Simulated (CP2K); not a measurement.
# H2Se (hydrogen selenide), step by step

We compute energy and gradient (singlet H2Se, revPBE/DZVP-MOLOPT-SR-GTH), then energy and gradient (doublet H2Se+, U-revPBE/DZVP-MOLOPT-SR-GTH), then energy and gradient (singlet H2Se, revPBE/DZVP-MOLOPT-SR-GTH), then energy and forces (doublet H2Se+, U-revPBE/DZVP-MOLOPT-SR-GTH), then energy and forces (singlet H2Se, revPBE/DZVP-MOLOPT-SR-GTH), then energy and gradient (doublet H2Se+, U-revPBE/DZVP-MOLOPT-SR-GTH) of H2Se. The setting varied is the overall precision threshold. 

Program for the calculation: CP2K 2026.2.

6 further runs of the same task are left out: 6 set aside as unsound or not needed.

**1. The system as given**

H2Se: 3 atoms, total charge 0, spin state singlet. SMILES: `[SeH2]`. The shape is that of a PBE0-D4/def2-TZVP optimisation.

Bond lengths: Se1–H2 1.467 Å, Se1–H3 1.467 Å. Angles: H2–Se1–H3 91.2°.

**2. Energy and forces at revPBE/DZVP-MOLOPT-SR-GTH (core potential) (run 1)**

Contents of gas.inp:

```
&GLOBAL
 PROJECT gas
 RUN_TYPE ENERGY_FORCE
 PRINT_LEVEL MEDIUM
&END GLOBAL

&FORCE_EVAL
 METHOD Quickstep
 &DFT
  BASIS_SET_FILE_NAME BASIS_MOLOPT
  POTENTIAL_FILE_NAME GTH_POTENTIALS
  CHARGE 0
  MULTIPLICITY 1
  &QS
   METHOD GPW
   EPS_DEFAULT 1.0E-10
  &END QS
  &MGRID
   CUTOFF 400
   REL_CUTOFF 50
   NGRIDS 4
  &END MGRID
  &POISSON
   PERIODIC NONE
   POISSON_SOLVER MULTIPOLE
  &END POISSON
  ! SCF settings
  &SCF
   SCF_GUESS ATOMIC
   EPS_SCF 1.0E-06
   MAX_SCF 100
   ADDED_MOS 10
   &DIAGONALIZATION
    ALGORITHM STANDARD
   &END DIAGONALIZATION
   &MIXING
    METHOD DIRECT_P_MIXING
    ALPHA 0.4
   &END MIXING
  &END SCF
  &XC
   &XC_FUNCTIONAL
    &GGA_X_PBE_R
    &END GGA_X_PBE_R
    &GGA_C_PBE
    &END GGA_C_PBE
   &END XC_FUNCTIONAL
  &END XC
  &PRINT
   &MOMENTS
    PERIODIC F
    REFERENCE COM
    MAX_MOMENT 1
   &END MOMENTS
   &MO ON
    ENERGIES T
    OCCUPATION_NUMBERS T
    NDIGITS 6
    &EACH
     QS_SCF 0
    &END EACH
    ADD_LAST NUMERIC
   &END MO
   &HIRSHFELD OFF
   &END HIRSHFELD
  &END PRINT
 &END DFT
 &SUBSYS
  &CELL
   ABC [angstrom] 8.2 8.9 7.7
   PERIODIC NONE
  &END CELL
  &COORD
   Se     0.560660    -0.274700     0.280190
   H      0.045430     1.091880     0.143880
   H     -0.606090    -0.817190    -0.424060
  &END COORD
  &TOPOLOGY
   &CENTER_COORDINATES
   &END CENTER_COORDINATES
  &END TOPOLOGY
  &KIND Se
   BASIS_SET DZVP-MOLOPT-SR-GTH-q6
   POTENTIAL GTH-PBE-q6
  &END KIND
  &KIND H
   BASIS_SET DZVP-MOLOPT-SR-GTH-q1
   POTENTIAL GTH-PBE-q1
  &END KIND
 &END SUBSYS
 &PRINT
  &FORCES ON
  &END FORCES
 &END PRINT
&END FORCE_EVAL
```

Launch:

```
$ OMP_NUM_THREADS=2 cp2k.psmp gas.inp > gas.out
```

Output:

```text
CP2K| version string:                                       CP2K version 2026.2
[...]
 GLOBAL| Method name                                                        CP2K
[...]
 GLOBAL| Run type                                                   ENERGY_FORCE
[...]
 DFT| Spin restricted Kohn-Sham (RKS) calculation                            RKS
 DFT| Multiplicity                                                             1
[...]
 DFT| Charge                                                                   0
[...]
 FUNCTIONAL| GGA_X_PBE_R:
[...]
 FUNCTIONAL| GGA_C_PBE:
[...]
 QS| Method:                                                                 GPW
[...]
 QS| Density cutoff [a.u.]:                                                200.0
[...]
 QS| Relative density cutoff [a.u.]:                                        25.0
[...]
                             - Atoms:                                          3
[...]
                             - Spherical basis functions:                     23
[...]
 Number of electrons:                                                          8
[...]
     1 P_Mix/Diag. 0.40E+00    0.3     0.61302754       -10.3494367687 -1.03E+01
[...]
    11 DIIS/Diag.  0.30E-06    0.3     0.00000012       -10.6077303568 -3.20E-12
  *** SCF run converged in    11 steps ***
[...]
  Overlap energy of the core charge distribution:               0.00000181572718
  Self energy of the core charge distribution:                -22.73352145471842
  Core Hamiltonian energy:                                      5.40901645988187
  Hartree energy:                                               9.47521252143381
  Exchange-correlation energy:                                 -2.75843969914922
  Total energy:                                               -10.60773035682478
[...]
 ENERGY| Total FORCE_EVAL ( QS ) energy [hartree]            -10.607730356824835
[...]
```

Run time: 4.2 s. Hardware: 2 threads of Arm Neoverse V2, shared host; peak memory 0.52 GiB.

**3. The doublet cation: energy and gradient at U-revPBE/DZVP-MOLOPT-SR-GTH (core potential) (run 2)**

Contents of run.inp:

```
&GLOBAL
  PROJECT run
  RUN_TYPE ENERGY_FORCE
  PRINT_LEVEL MEDIUM
&END GLOBAL

&FORCE_EVAL
  METHOD QUICKSTEP
  &DFT
    BASIS_SET_FILE_NAME BASIS_MOLOPT
    POTENTIAL_FILE_NAME GTH_POTENTIALS
    CHARGE 1
    MULTIPLICITY 2
    SPIN_POLARIZED T
    # Quickstep
    &QS
      METHOD GPW
      EPS_DEFAULT 1.0E-10
    &END QS
    &MGRID
      CUTOFF 400
      REL_CUTOFF 50
      NGRIDS 4
    &END MGRID
    # isolated system
    &POISSON
      PERIODIC NONE
      POISSON_SOLVER MULTIPOLE
    &END POISSON
    # self-consistent field
    &SCF
      SCF_GUESS ATOMIC
      EPS_SCF 1.0E-06
      MAX_SCF 30
      &OT
        MINIMIZER DIIS
        PRECONDITIONER FULL_ALL
      &END OT
      &OUTER_SCF
        EPS_SCF 1.0E-06
        MAX_SCF 8
      &END OUTER_SCF
    &END SCF
    &XC
      &XC_FUNCTIONAL
        &GGA_X_PBE_R
        &END GGA_X_PBE_R
        &GGA_C_PBE
        &END GGA_C_PBE
      &END XC_FUNCTIONAL
    &END XC
    # extra output
    &PRINT
      &MOMENTS
        PERIODIC F
        REFERENCE COM
        MAX_MOMENT 1
      &END MOMENTS
      &MO_CUBES
        NLUMO 3
        NHOMO -1
        WRITE_CUBE F
      &END MO_CUBES
      &HIRSHFELD OFF
      &END HIRSHFELD
    &END PRINT
  &END DFT
  &SUBSYS
    # box in angstrom
    &CELL
      ABC 8.2 8.9 7.7
      PERIODIC NONE
    &END CELL
    &COORD
      Se     0.560660    -0.274700     0.280190
      H      0.045430     1.091880     0.143880
      H     -0.606090    -0.817190    -0.424060
    &END COORD
    &TOPOLOGY
      &CENTER_COORDINATES
      &END CENTER_COORDINATES
    &END TOPOLOGY
    &KIND Se
      BASIS_SET DZVP-MOLOPT-SR-GTH-q6
      POTENTIAL GTH-PBE-q6
    &END KIND
    &KIND H
      BASIS_SET DZVP-MOLOPT-SR-GTH-q1
      POTENTIAL GTH-PBE-q1
    &END KIND
  &END SUBSYS
  # extra output
  &PRINT
    &FORCES ON
    &END FORCES
  &END PRINT
&END FORCE_EVAL
```

Launch:

```
$ OMP_NUM_THREADS=2 cp2k.psmp run.inp > run.out
```

Output:

```text
CP2K| version string:                                       CP2K version 2026.2
[...]
 GLOBAL| Method name                                                        CP2K
[...]
 GLOBAL| Run type                                                   ENERGY_FORCE
[...]
 DFT| Spin unrestricted (spin-polarized) Kohn-Sham calculation               UKS
 DFT| Multiplicity                                                             2
[...]
 DFT| Charge                                                                   1
[...]
 FUNCTIONAL| GGA_X_PBE_R:
[...]
 FUNCTIONAL| GGA_C_PBE:
[...]
 QS| Method:                                                                 GPW
[...]
 QS| Density cutoff [a.u.]:                                                200.0
[...]
 QS| Relative density cutoff [a.u.]:                                        25.0
[...]
                             - Atoms:                                          3
[...]
                             - Spherical basis functions:                     23
[...]
 Number of electrons:                                                          4
[...]
     1 OT DIIS     0.15E+00    0.5     0.25954239        -8.9148488078 -8.91E+00
[...]
    29 OT DIIS     0.15E+00    0.5     0.00000082       -10.2539919265 -3.49E-11
  *** SCF run converged in    29 steps ***
[...]
  Overlap energy of the core charge distribution:               0.00000181572718
  Self energy of the core charge distribution:                -22.73352145471842
  Core Hamiltonian energy:                                      5.08638872959185
  Hartree energy:                                               9.86790128061855
  Exchange-correlation energy:                                 -2.47476229776556
  Total energy:                                               -10.25399192654640
[...]
 ENERGY| Total FORCE_EVAL ( QS ) energy [hartree]            -10.253991926566412
[...]
```

It took 18 s on 2 threads of Arm Neoverse V2, shared host; peak memory 0.64 GiB.

Runs 3 to 5 aren't shown in full; the table further down has their settings and results.

**4. The doublet cation: energy and gradient at U-revPBE/DZVP-MOLOPT-SR-GTH (core potential) (run 6)**

Contents of molecule.inp:

```
&FORCE_EVAL
  METHOD QUICKSTEP
  &DFT
    BASIS_SET_FILE_NAME BASIS_MOLOPT
    POTENTIAL_FILE_NAME GTH_POTENTIALS
    CHARGE 1
    MULTIPLICITY 2
    SPIN_POLARIZED T
    &QS
      METHOD GPW
      EPS_DEFAULT 1.0E-14
    &END
    &MGRID
      CUTOFF 400
      REL_CUTOFF 50
      NGRIDS 4
    &END
    &POISSON
      PERIODIC NONE
      POISSON_SOLVER MULTIPOLE
    &END
    &SCF
      SCF_GUESS ATOMIC
      EPS_SCF 1.0E-06
      MAX_SCF 30
      &OT
        MINIMIZER DIIS
        PRECONDITIONER FULL_ALL
      &END
      &OUTER_SCF
        EPS_SCF 1.0E-06
        MAX_SCF 8
      &END
    &END
    &XC
      &XC_FUNCTIONAL
        &GGA_X_PBE_R
        &END
        &GGA_C_PBE
        &END
      &END
    &END
    &PRINT
      &MOMENTS
        PERIODIC F
        REFERENCE COM
        MAX_MOMENT 1
      &END
      &MO_CUBES
        NLUMO 3
        NHOMO -1
        WRITE_CUBE F
      &END
      &HIRSHFELD OFF
      &END
    &END
  &END
  &SUBSYS
    &CELL
      ABC 8.2 8.9 7.7
      PERIODIC NONE
    &END
    &COORD
      Se     0.560660    -0.274700     0.280190
      H      0.045430     1.091880     0.143880
      H     -0.606090    -0.817190    -0.424060
    &END
    &TOPOLOGY
      &CENTER_COORDINATES
      &END
    &END
    &KIND Se
      BASIS_SET DZVP-MOLOPT-SR-GTH-q6
      POTENTIAL GTH-PBE-q6
    &END
    &KIND H
      BASIS_SET DZVP-MOLOPT-SR-GTH-q1
      POTENTIAL GTH-PBE-q1
    &END
  &END
  &PRINT
    &FORCES ON
    &END
  &END
&END

&GLOBAL
  PROJECT molecule
  RUN_TYPE ENERGY_FORCE
  PRINT_LEVEL MEDIUM
&END
```

Launch:

```
$ OMP_NUM_THREADS=2 cp2k.psmp -i molecule.inp > molecule.out 2>&1
```

Output:

```text
CP2K| version string:                                       CP2K version 2026.2
[...]
 GLOBAL| Method name                                                        CP2K
[...]
 GLOBAL| Run type                                                   ENERGY_FORCE
[...]
 DFT| Spin unrestricted (spin-polarized) Kohn-Sham calculation               UKS
 DFT| Multiplicity                                                             2
[...]
 DFT| Charge                                                                   1
[...]
 FUNCTIONAL| GGA_X_PBE_R:
[...]
 FUNCTIONAL| GGA_C_PBE:
[...]
 QS| Method:                                                                 GPW
[...]
 QS| Density cutoff [a.u.]:                                                200.0
[...]
 QS| Relative density cutoff [a.u.]:                                        25.0
[...]
                             - Atoms:                                          3
[...]
                             - Spherical basis functions:                     23
[...]
 Number of electrons:                                                          4
[...]
     1 OT DIIS     0.15E+00    0.5     0.25954239        -8.9148488074 -8.91E+00
[...]
    29 OT DIIS     0.15E+00    0.5     0.00000082       -10.2539919262 -3.41E-11
  *** SCF run converged in    29 steps ***
[...]
  Overlap energy of the core charge distribution:               0.00000181572718
  Self energy of the core charge distribution:                -22.73352145471842
  Core Hamiltonian energy:                                      5.08638872966182
  Hartree energy:                                               9.86790128096077
  Exchange-correlation energy:                                 -2.47476229778710
  Total energy:                                               -10.25399192615576
[...]
 ENERGY| Total FORCE_EVAL ( QS ) energy [hartree]            -10.253991926175654
[...]
```

Run time: 18 s. Hardware: 2 threads of Arm Neoverse V2, shared host; peak memory 0.64 GiB.

**5. Overview of the runs**

```
run                                         level  overall precision threshold  iteration cap  partner  energy (Eh)  HOMO energy (eV)  LUMO energy (eV)  largest force (eV/Å)  wall time
  1    revPBE/DZVP-MOLOPT-SR-GTH (core potential)                        1e-10            100     base   -10.607730             -5.65              0.18                 0.352      4.2 s
  2  U-revPBE/DZVP-MOLOPT-SR-GTH (core potential)                        1e-10             30   cation   -10.253992            -15.62            -13.46                 0.992       18 s
  3    revPBE/DZVP-MOLOPT-SR-GTH (core potential)                        1e-12            100     base   -10.607730             -5.65              0.18                 0.352      4.2 s
  4  U-revPBE/DZVP-MOLOPT-SR-GTH (core potential)                        1e-12             30   cation   -10.253992            -15.62            -13.46                 0.992       18 s
  5    revPBE/DZVP-MOLOPT-SR-GTH (core potential)                        1e-14            100     base   -10.607730             -5.65              0.18                 0.352      5.4 s
  6  U-revPBE/DZVP-MOLOPT-SR-GTH (core potential)                        1e-14             30   cation   -10.253992            -15.62            -13.46                 0.992       18 s
```

**6. Summary of results**

```
                                                 quantity         value
                      doublet cation, run 6: total energy  -10.25399 Eh
doublet cation, run 6: HOMO energy (highest over α and β)     -15.62 eV
 doublet cation, run 6: LUMO energy (lowest over α and β)     -13.46 eV
                              doublet cation, run 6: ⟨S²⟩         0.753
          doublet cation, run 6: largest force on an atom    0.992 eV/Å
       vertical ionisation energy (to the doublet cation)      9.626 eV
```

In words: The vertical ionisation energy comes to 9.63 eV (222 kcal/mol). The negative HOMO energy of the first species, 5.65 eV, lies 3.98 eV below that difference. All runs together took 67 s, the longest 18 s.
